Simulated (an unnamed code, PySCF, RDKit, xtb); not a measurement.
# CH5MoNOS2: which of the isomers drawn lies lowest?, part 2 of 2

A sample of isomers of CH5MoNOS2 is drawn. Aim: find which of them has the lowest free energy at 298.15 K, then its properties. The sample is small against all isomers, and the most stable one of this formula need not be in it. One structure proposed beforehand is put among the starts (marked given), to see whether the search confirms or beats it.

xtb, the unnamed code and PySCF; isolated molecules.

**8. Harmonic analysis of the finalists**

The lowest few in one piece go on as finalists. In this search the thermal terms come from GFN2-xTB at its own nearest minimum. The first, c414b:

The input, start.xyz:

```xyz
11
c414b
C     -0.397066     0.912690     2.098110
Mo    -0.611071     0.401107    -0.889593
N     -0.930576    -1.266260    -1.757153
O     -0.586193     0.163347     0.935896
S      1.261288     1.166145    -1.497342
S     -2.155233     1.756417    -1.378974
H     -0.476441     0.245801     2.971245
H      0.600584     1.385141     2.097811
H     -1.163841     1.702462     2.180272
H     -0.191587    -1.865180    -2.116335
H     -1.849946    -1.574677    -2.062863
```

Started as:

```
$ xtb start.xyz --gfn 2 --ohess tight
```

Standard output, shortened:

```text
[...]
         ::                     SUMMARY                     ::
         :::::::::::::::::::::::::::::::::::::::::::::::::::::
         :: total energy             -20.360944107843 Eh    ::
         :: gradient norm              0.000193179085 Eh/a0 ::
         :: HOMO-LUMO gap              2.182445294165 eV    ::
         ::.................................................::
         :: SCC energy               -20.506249994766 Eh    ::
         :: -> isotropic ES            0.071894154076 Eh    ::
         :: -> anisotropic ES          0.000697183932 Eh    ::
         :: -> anisotropic XC          0.004007632253 Eh    ::
         :: -> dispersion             -0.009826676826 Eh    ::
         :: repulsion energy           0.145305886923 Eh    ::
         :: add. restraining           0.000000000000 Eh    ::
         :: total charge               0.000000000000 e     ::
         :::::::::::::::::::::::::::::::::::::::::::::::::::::
[...]
          | TOTAL ENERGY              -20.360944107845 Eh   |
          | TOTAL ENTHALPY            -20.283938686009 Eh   |
          | TOTAL FREE ENERGY         -20.331538495906 Eh   |
          | GRADIENT NORM               0.000193105106 Eh/α |
[...]
```

**9. Thermal terms of the finalists**

As xtb prints them, at 298.15 K, with its own treatment of low modes:

```tsv
label	SMILES	spin	lowest mode (cm⁻¹)	zero-point (kcal/mol)	G − E (kcal/mol)
c414b	C[O][Mo]([NH2])(=[S])=[S]	singlet	43	41.5	18.5
c414ar	[CH3][O][Mo]([NH2])([S])[S] ‡	singlet	45	41.5	18.5
c667	[CH3][O][Mo]([NH])([S])[SH] ‡	singlet	46	39.5	16.2
```

‡ marks the bonded skeleton alone, with all bonds drawn single: no Lewis structure was assigned that passes a check against the bond lengths.

**10. Last filter: a higher level**

Single points at CCSD(T)/def2-SVP + MP2/def2-TZVPP - MP2/def2-SVP on the refined geometries decide the order.

c414b, CCSD(T)/def2-SVP:

The input, input.yaml:

```yaml
crystal:
  periodic: [false, false, false]
  atoms:
    - {symbol: C, position_ang: [-0.397066, 0.912690, 2.098110]}
    - {symbol: Mo, position_ang: [-0.611071, 0.401107, -0.889593]}
    - {symbol: "N", position_ang: [-0.930576, -1.266260, -1.757153]}
    - {symbol: O, position_ang: [-0.586193, 0.163347, 0.935896]}
    - {symbol: S, position_ang: [1.261288, 1.166145, -1.497342]}
    - {symbol: S, position_ang: [-2.155233, 1.756417, -1.378974]}
    - {symbol: H, position_ang: [-0.476441, 0.245801, 2.971245]}
    - {symbol: H, position_ang: [0.600584, 1.385141, 2.097811]}
    - {symbol: H, position_ang: [-1.163841, 1.702462, 2.180272]}
    - {symbol: H, position_ang: [-0.191587, -1.865180, -2.116335]}
    - {symbol: H, position_ang: [-1.849946, -1.574677, -2.062863]}
basis:
  gaussian: {orbitals: def2-SVP}
correlation: {method: ccsd_t, frozen_orbitals: {O: 1, "N": 1, H: 0, Mo: 0, C: 1, S: 5}}
```

Started as:

```
$ dft run input.yaml --threads 2 --pin off --max-ram 6090MiB --events-out events.jsonl --progress --plain --runs-dir runs
```

Standard output, shortened:

```text
Warning: RAYON_NUM_THREADS=2 ignored (pool sized by the plan → 2); use --threads N
Functional definition: HF
  name "HF"
[...]
1320 factors; integrals over basis functions are off by at most 1.4e-3 eV
[...]
mean field -28091.33294018 eV, -1032.3374445624 hartree, gradient 3.7e-6 eV, S^2 0.000000; 2 other end points of the search recorded, 0 dependent functions left out; unrestricted orbitals would lower it
13 core orbitals not correlated: weight in the atoms' cores, before any rotation towards them, 1.000 or more for the frozen orbitals, at most 0.000 for the correlated occupied ones
reference -28091.33294018 eV, -1032.3374445624 hartree; 23, 23 occupied and 98, 98 virtual orbitals, 1320 factors
second order -33.65354300 eV of doubles, -0.00000000 eV of singles
cycle   1  -29.96875246 eV  change     3.7e0 eV  update   3.6e-1
[...]
cycle  15  -32.47466901 eV  change   -1.5e-5 eV  update   1.4e-5
perturbative correction -1.86705800 eV, -0.0686131160 hartree
Total energy: -28125.67466720 eV, -1033.5994797525 hartree
```

Wall time 72 s (2 threads of Arm Neoverse V1, shared host); peak memory 1 GiB.

**11. c414b at MP2/def2-TZVPP**

Edit input.yaml of step 10 so:

```diff
@@ -15,3 +15,6 @@
 basis:
-  gaussian: {orbitals: def2-SVP}
-correlation: {method: ccsd_t, frozen_orbitals: {O: 1, "N": 1, H: 0, Mo: 0, C: 1, S: 5}}
+  gaussian:
+    orbitals: def2-TZVPP
+correlation:
+  method: mp2
+  frozen_orbitals: {O: 1, "N": 1, H: 0, Mo: 0, C: 1, S: 5}
```

Started as:

```
$ dft run input.yaml --threads 2 --pin off --max-ram 6090MiB --events-out events.jsonl --progress --plain --runs-dir runs
```

Standard output, shortened:

```text
Warning: RAYON_NUM_THREADS=2 ignored (pool sized by the plan → 2); use --threads N
[... 2 set-up lines as earlier in the session ...]
[...]
1845 factors; integrals over basis functions are off by at most 1.2e-3 eV
[...]
mean field -28105.19191638 eV, -1032.8467525437 hartree, gradient 3.1e-6 eV, S^2 0.000000; 3 other end points of the search recorded, 0 dependent functions left out; unrestricted orbitals would lower it
13 core orbitals not correlated: weight in the atoms' cores, before any rotation towards them, 1.000 or more for the frozen orbitals, at most 0.000 for the correlated occupied ones
reference -28105.19191638 eV, -1032.8467525437 hartree; 23, 23 occupied and 267, 267 virtual orbitals, 1845 factors
second order -43.86426498 eV of doubles, -0.00000000 eV of singles
Total energy: -28149.05618136 eV, -1034.4587345495 hartree
```

It took 25 s on 2 threads of Arm Neoverse V1, shared host; peak memory 0.97 GiB.

**12. c414ar at CCSD(T)/def2-SVP**

The input, input.yaml:

```yaml
crystal:
  periodic: [false, false, false]
  atoms:
    - {symbol: C, position_ang: [-0.538925, -1.197753, 1.616022]}
    - {symbol: Mo, position_ang: [0.519875, 0.893724, -0.337948]}
    - {symbol: "N", position_ang: [0.254712, 0.375812, -2.154319]}
    - {symbol: O, position_ang: [0.382906, -0.557526, 0.785828]}
    - {symbol: S, position_ang: [2.442987, 1.754310, -0.173679]}
    - {symbol: S, position_ang: [-1.002438, 2.262809, 0.173791]}
    - {symbol: H, position_ang: [-0.018798, -1.581352, 2.508564]}
    - {symbol: H, position_ang: [-1.000456, -2.048138, 1.086460]}
    - {symbol: H, position_ang: [-1.333362, -0.500515, 1.933803]}
    - {symbol: H, position_ang: [-0.651469, 0.369069, -2.614640]}
    - {symbol: H, position_ang: [1.010267, 0.172558, -2.803182]}
basis:
  gaussian:
    orbitals: def2-SVP
correlation:
  method: ccsd_t
  frozen_orbitals: {O: 1, "N": 1, H: 0, Mo: 0, C: 1, S: 5}
total_charge: 0
```

Started as:

```
$ dft run input.yaml --threads 2 --pin off --max-ram 6090MiB --events-out events.jsonl --progress --plain --runs-dir runs
```

Standard output, shortened:

```text
Warning: RAYON_NUM_THREADS=2 ignored (pool sized by the plan → 2); use --threads N
[... 2 set-up lines as earlier in the session ...]
[...]
1320 factors; integrals over basis functions are off by at most 1.1e-3 eV
[...]
mean field -28091.32564318 eV, -1032.3371764026 hartree, gradient 4.2e-6 eV, S^2 0.000000; 2 other end points of the search recorded, 0 dependent functions left out; unrestricted orbitals would lower it
13 core orbitals not correlated: weight in the atoms' cores, before any rotation towards them, 1.000 or more for the frozen orbitals, at most 0.000 for the correlated occupied ones
reference -28091.32564318 eV, -1032.3371764026 hartree; 23, 23 occupied and 98, 98 virtual orbitals, 1320 factors
second order -33.66270495 eV of doubles, -0.00000000 eV of singles
cycle   1  -29.98105067 eV  change     3.7e0 eV  update   3.6e-1
[...]
cycle  14  -32.48202536 eV  change    5.0e-5 eV  update   1.2e-5
perturbative correction -1.86792582 eV, -0.0686450078 hartree
Total energy: -28125.67559436 eV, -1033.5995138252 hartree
```

Wall time 70 s (2 threads of Arm Neoverse V1, shared host); peak memory 1 GiB.

For c414b, c414ar, c667 the log finds that unrestricted Hartree-Fock orbitals lie lower, a sign to watch the closed-shell reference there.

**13. Putting it together**

Energies in kcal/mol from c414b; G adds the thermal terms to the CCSD(T)/def2-SVP + MP2/def2-TZVPP - MP2/def2-SVP energy. The columns left of the relaxed level are at the tight-binding geometries, except for labels with r, relaxed at the screening level.

```tsv
label	SMILES	spin	r2SCAN-D4/def2-SVP	PBE0-D4/def2-SVP	HF/def2-SVP	MP2/def2-SVP	CCSD(T)/def2-SVP + MP2/def2-TZVPP - MP2/def2-SVP	G	share at equilibrium	T1
c414b	C[O][Mo]([NH2])(=[S])=[S]	singlet	0.0	0.0	0.0	0.0	0.0	0.0	50.5 %	0.023
c414ar	[CH3][O][Mo]([NH2])([S])[S] ‡	singlet	-6.0	0.2	0.2	0.0	0.0	0.0	49.5 %	0.023
c667	[CH3][O][Mo]([NH])([S])[SH] ‡	singlet	19.8	15.6	14.0	14.7	13.4	11.2	< 0.1 %	0.022
```

‡ marks the bonded skeleton alone, with all bonds drawn single: no Lewis structure was assigned that passes a check against the bond lengths.

Lowest found: c414b, `C[O][Mo]([NH2])(=[S])=[S]`, a singlet. Bond lengths: Mo2–N3 1.907 Å, C1–O4 1.396 Å, Mo2–O4 1.841 Å, Mo2–S5 2.112 Å, Mo2–S6 2.112 Å, C1–H7 1.102 Å, C1–H8 1.104 Å, C1–H9 1.104 Å, N3–H10 1.017 Å, N3–H11 1.017 Å. Some angles: N3–Mo2–O4 109.9°, N3–Mo2–S5 109.5°, N3–Mo2–S6 109.5°, O4–Mo2–S5 108.7°, O4–Mo2–S6 108.8°, S5–Mo2–S6 110.4°, C1–O4–Mo2 139.3°, Mo2–N3–H10 123.6°, Mo2–N3–H11 123.6°, O4–C1–H7 109.0°.

```xyz
11

C    -0.3971    0.9127    2.0981
Mo   -0.6111    0.4011   -0.8896
N    -0.9306   -1.2663   -1.7572
O    -0.5862    0.1633    0.9359
S     1.2613    1.1661   -1.4973
S    -2.1552    1.7564   -1.3790
H    -0.4764    0.2458    2.9712
H     0.6006    1.3851    2.0978
H    -1.1638    1.7025    2.1803
H    -0.1916   -1.8652   -2.1163
H    -1.8499   -1.5747   -2.0629
```

**14. Density, orbitals and dipole (PBE0/def2-SVPD)**

The input, input.yaml:

```yaml
basis:
  gaussian:
    orbitals: def2-SVPD
crystal:
  periodic: [false, false, false]
  atoms:
    - {symbol: C, position_ang: [-0.397066, 0.912690, 2.098110]}
    - {symbol: Mo, position_ang: [-0.611071, 0.401107, -0.889593]}
    - {symbol: N, position_ang: [-0.930576, -1.266260, -1.757153]}
    - {symbol: O, position_ang: [-0.586193, 0.163347, 0.935896]}
    - {symbol: S, position_ang: [1.261288, 1.166145, -1.497342]}
    - {symbol: S, position_ang: [-2.155233, 1.756417, -1.378974]}
    - {symbol: H, position_ang: [-0.476441, 0.245801, 2.971245]}
    - {symbol: H, position_ang: [0.600584, 1.385141, 2.097811]}
    - {symbol: H, position_ang: [-1.163841, 1.702462, 2.180272]}
    - {symbol: H, position_ang: [-0.191587, -1.865180, -2.116335]}
    - {symbol: H, position_ang: [-1.849946, -1.574677, -2.062863]}
hamiltonian:
  xc: pbe0
output: {forces: true, orbitals: {seedname: orbitals}}
```

Started as:

```
$ dft run input.yaml --threads 2 --pin off --max-ram 6090MiB --events-out events.jsonl --progress --plain --runs-dir runs
```

Standard output, shortened:

```text
Warning: RAYON_NUM_THREADS=2 ignored (pool sized by the plan → 2); use --threads N
[... 2 set-up lines as earlier in the session ...]
[...]
1830 factors; integrals over basis functions are off by at most 9.6e-4 eV
[...]
mean field -28163.12063071 eV, -1034.9755935298 hartree, gradient 2.5e-5 eV, S^2 0.000000; 0 other end points of the search recorded, 0 dependent functions left out
[...]
Atom 6 at    -0.476441     0.245801     2.971245 Å, force    -0.001261     0.004823    -0.049893 eV/Å
Atom 7 at     0.600584     1.385141     2.097811 Å, force    -0.043602    -0.030849    -0.020266 eV/Å
Atom 8 at    -1.163841     1.702462     2.180272 Å, force     0.028298    -0.043890    -0.024117 eV/Å
Atom 9 at    -0.191587    -1.865180    -2.116335 Å, force    -0.059086     0.077225     0.048389 eV/Å
Atom 10 at    -1.849946    -1.574677    -2.062863 Å, force     0.085337     0.051476     0.043600 eV/Å
Dipole moment:    -0.078559    -0.534239     0.254793 e Å
```

Wall time 11 s (2 threads of Arm Neoverse V1, shared host); peak memory 0.64 GiB.

**15. Electronic excitations (TD-PBE0/def2-SVPD)**

An in-house driver calls PySCF's response routines at TD-PBE0/def2-SVPD; it has no typed input.

Standard output:

```text
coarse grid: 48648 points
cycle   1  E = -1034.7939104944  dE = -7.371e+00  |g| = 8.734e-01  |ddm| = 5.441e+00
cycle   2  E = -1034.2616887085  dE =  5.322e-01  |g| = 1.745e+00  |ddm| = 2.665e+00
cycle   3  E = -1034.8932481680  dE = -6.316e-01  |g| = 5.730e-01  |ddm| = 1.998e+00
cycle   4  E = -1034.9556552576  dE = -6.241e-02  |g| = 2.932e-01  |ddm| = 7.526e-01
cycle   5  E = -1034.9721076875  dE = -1.645e-02  |g| = 1.221e-01  |ddm| = 4.098e-01
cycle   6  E = -1034.9754121645  dE = -3.304e-03  |g| = 3.090e-02  |ddm| = 1.416e-01
cycle   7  E = -1034.9756499978  dE = -2.378e-04  |g| = 8.925e-03  |ddm| = 4.055e-02
cycle   8  E = -1034.9756676758  dE = -1.768e-05  |g| = 1.428e-03  |ddm| = 1.323e-02
cycle   9  E = -1034.9756682377  dE = -5.619e-07  |g| = 4.548e-04  |ddm| = 2.936e-03
final grid: 98168 points
cycle  10  E = -1034.9756310857  dE =  3.358e-07  |g| = 1.187e-03  |ddm| = 4.375e-03
cycle  11  E = -1034.9756275764  dE =  3.509e-06  |g| = 3.566e-03  |ddm| = 6.086e-03
cycle  12  E = -1034.9756314500  dE = -3.874e-06  |g| = 6.106e-04  |ddm| = 4.512e-03
cycle  13  E = -1034.9756315491  dE = -9.911e-08  |g| = 6.150e-05  |ddm| = 6.831e-04
cycle  14  E = -1034.9756315502  dE = -1.022e-09  |g| = 1.670e-05  |ddm| = 9.793e-05
cycle  15  E = -1034.9756315502  dE = -5.821e-11  |g| = 1.154e-05  |ddm| = 2.891e-05
converged SCF energy = -1034.9756315502

Static polarisability (au): isotropic 114.918, principal 101.594 110.878 132.280

Singlet excitations
state   eV       nm        f      main configurations
  1   2.6265    472.1   0.00115   H->L 0.99
  2   3.1695    391.2   0.00782   H->L+1 0.72, H-1->L 0.26
  3   3.7173    333.5   0.00777   H-1->L+1 0.91
  4   3.7614    329.6   0.00012   H-2->L+1 0.87
  5   3.8409    322.8   0.02481   H-1->L 0.47, H-3->L 0.30, H->L+1 0.12
  6   3.8517    321.9   0.00805   H-2->L 0.82, H->L+2 0.08
  7   4.0473    306.3   0.01354   H-3->L 0.45, H->L+3 0.14, H-4->L 0.12
  8   4.3022    288.2   0.00610   H->L+2 0.78

Triplet excitations (Tamm-Dancoff, eV): 2.3389 2.4946 2.9188
```

The roots found:

```tsv
excited state	energy (eV)	strength
1	2.627	0.0011
2	3.170	0.0078
3	3.717	0.0078
4	3.761	0.0001
5	3.841	0.0248
6	3.852	0.0080
7	4.047	0.0135
8	4.302	0.0061
```

**16. The cation at the same geometry (PBE0/def2-SVPD)**

Edit input.yaml of step 14 so:

```diff
@@ -1,4 +1 @@
-basis:
-  gaussian:
-    orbitals: def2-SVPD
 crystal:
@@ -8,3 +5,3 @@
     - {symbol: Mo, position_ang: [-0.611071, 0.401107, -0.889593]}
-    - {symbol: N, position_ang: [-0.930576, -1.266260, -1.757153]}
+    - {symbol: "N", position_ang: [-0.930576, -1.266260, -1.757153]}
     - {symbol: O, position_ang: [-0.586193, 0.163347, 0.935896]}
@@ -17,4 +14,6 @@
     - {symbol: H, position_ang: [-1.849946, -1.574677, -2.062863]}
-hamiltonian:
-  xc: pbe0
-output: {forces: true, orbitals: {seedname: orbitals}}
+basis:
+  gaussian: {orbitals: def2-SVPD}
+total_charge: 1
+magnetization: {spin_polarized: true, initial_magnetization: 1}
+hamiltonian: {xc: {name: PBE0}}
```

Started as:

```
$ dft run input.yaml --threads 2 --pin off --max-ram 6090MiB --events-out events.jsonl --progress --plain --runs-dir runs
```

Standard output, shortened:

```text
Warning: RAYON_NUM_THREADS=2 ignored (pool sized by the plan → 2); use --threads N
[... 2 set-up lines as earlier in the session ...]
[...]
1741 factors; their error is unknown
[...]
mean field -28154.32799948 eV, -1034.6524702921 hartree, gradient 2.6e-5 eV, S^2 0.809579; 6 other end points of the search recorded, 0 dependent functions left out
reference -28154.32805121 eV, -1034.6524721931 hartree; 36, 35 occupied and 155, 156 virtual orbitals, 1741 factors
Total energy: -28154.32805121 eV, -1034.6524721931 hartree
```

It took 36 s on 2 threads of Arm Neoverse V1, shared host; peak memory 0.89 GiB.

Difference from the parent: 8.79 eV.

**17. The anion at the same geometry (PBE0/def2-SVPD)**

Edit input.yaml of step 16 so:

```diff
@@ -15,5 +15,11 @@
 basis:
-  gaussian: {orbitals: def2-SVPD}
-total_charge: 1
-magnetization: {spin_polarized: true, initial_magnetization: 1}
-hamiltonian: {xc: {name: PBE0}}
+  gaussian:
+    orbitals: def2-SVPD
+total_charge: -1
+magnetization:
+  spin_polarized: true
+  initial_magnetization: 1
+hamiltonian:
+  xc: {name: PBE0}
+scf:
+  lower_state_search: "off"
```

Started as:

```
$ dft run input.yaml --threads 2 --pin off --max-ram 6090MiB --events-out events.jsonl --progress --plain --runs-dir runs
```

Standard output, shortened:

```text
Warning: RAYON_NUM_THREADS=2 ignored (pool sized by the plan → 2); use --threads N
[... 2 set-up lines as earlier in the session ...]
[...]
1741 factors; their error is unknown
[...]
mean field -28164.44997797 eV, -1035.0244461405 hartree, gradient 6.0e-6 eV, S^2 0.756181; 0 other end points of the search recorded, 0 dependent functions left out
reference -28164.45002043 eV, -1035.0244477007 hartree; 37, 36 occupied and 154, 155 virtual orbitals, 1741 factors
Total energy: -28164.45002043 eV, -1035.0244477007 hartree
Checks for a lower state left out: stability, starts, cluster_reference, orbital_swaps, neighbouring_geometries, increment
```

Wall time 15 s (2 threads of Arm Neoverse V1, shared host); peak memory 0.77 GiB.

Parent less the species with the added electron: 1.33 eV.

**18. The triplet at the same geometry (PBE0/def2-SVPD)**

Edit input.yaml of step 17 so:

```diff
@@ -5,3 +5,3 @@
     - {symbol: Mo, position_ang: [-0.611071, 0.401107, -0.889593]}
-    - {symbol: "N", position_ang: [-0.930576, -1.266260, -1.757153]}
+    - {symbol: N, position_ang: [-0.930576, -1.266260, -1.757153]}
     - {symbol: O, position_ang: [-0.586193, 0.163347, 0.935896]}
@@ -15,11 +15,4 @@
 basis:
-  gaussian:
-    orbitals: def2-SVPD
-total_charge: -1
-magnetization:
-  spin_polarized: true
-  initial_magnetization: 1
-hamiltonian:
-  xc: {name: PBE0}
-scf:
-  lower_state_search: "off"
+  gaussian: {orbitals: def2-SVPD}
+magnetization: {spin_polarized: true, initial_magnetization: 2}
+hamiltonian: {xc: {name: PBE0}}
```

Started as:

```
$ dft run input.yaml --threads 2 --pin off --max-ram 6090MiB --events-out events.jsonl --progress --plain --runs-dir runs
```

Standard output, shortened:

```text
Warning: RAYON_NUM_THREADS=2 ignored (pool sized by the plan → 2); use --threads N
[... 2 set-up lines as earlier in the session ...]
[...]
1741 factors; their error is unknown
[...]
mean field -28160.94010955 eV, -1034.8954608552 hartree, gradient 5.5e-6 eV, S^2 2.038211; 6 other end points of the search recorded, 0 dependent functions left out
reference -28160.94015577 eV, -1034.8954625538 hartree; 37, 35 occupied and 154, 156 virtual orbitals, 1741 factors
Total energy: -28160.94015577 eV, -1034.8954625538 hartree
```

Run time: 65 s. Hardware: 2 threads of Arm Neoverse V1, shared host; peak memory 1.3 GiB.

It lies 2.18 eV above the singlet.

**19. What came out**

What follows sums up all 2 parts.

```
                                           quantity                                                                             value
                             lowest structure found                                                C[O][Mo]([NH2])(=[S])=[S], singlet
                                      next finalist                  [CH3][O][Mo]([NH2])([S])[S] ‡, singlet, 0.0 kcal/mol higher in G
          share at equilibrium, among the finalists                                                                            50.5 %
                                             funnel  9 starts, 4 minima at GFN2-xTB, 6 screening runs, 1 rescued, 3 relaxed, 3 ranked
                     dipole moment (PBE0/def2-SVPD)                                                                            2.87 D
                       HOMO energy (PBE0/def2-SVPD)                                                                          -7.05 eV
                       LUMO energy (PBE0/def2-SVPD)                                                                          -2.90 eV
                     HOMO–LUMO gap (PBE0/def2-SVPD)                                                                           4.15 eV
              lowest excitation (TD-PBE0/def2-SVPD)                                                               2.63 eV (f = 0.001)
       strongest of the states computed, same level                                                               3.84 eV (f = 0.025)
lowest triplet excitation, same level, Tamm-Dancoff                                                                           2.34 eV
                         vertical ionisation energy                                                                           8.79 eV
                         vertical electron affinity                                                                           1.33 eV
                      vertical triplet less singlet                                                                          +2.18 eV
```

The lowest structure found is `C[O][Mo]([NH2])(=[S])=[S]`. The next finalist is drawn with the same bonds. At 0.0 kcal/mol the two aren't resolved. r2SCAN-D4/def2-SVP, PBE0-D4/def2-SVP, HF/def2-SVP and MP2/def2-SVP already put its bonding pattern lowest among the structures in one piece. A large T1 diagnostic among the finalists warns that one reference determinant may not suffice. It concerns: the winner; the finalist [CH3][O][Mo]([NH2])([S])[S] ‡ (singlet); the finalist [CH3][O][Mo]([NH])([S])[SH] ‡ (singlet). Spin-orbit coupling, which matters for elements this heavy, is left out. The structure proposed beforehand is the winner. The search is not exhaustive (a finite list of starts, one conformer a finalist), so a lower isomer can't be ruled out. Only 1 drawn pattern was tried, so whole families of isomers are missing, and the result ranks this sample alone.

‡ marks the bonded skeleton alone, with all bonds drawn single: no Lewis structure was assigned that passes a check against the bond lengths.
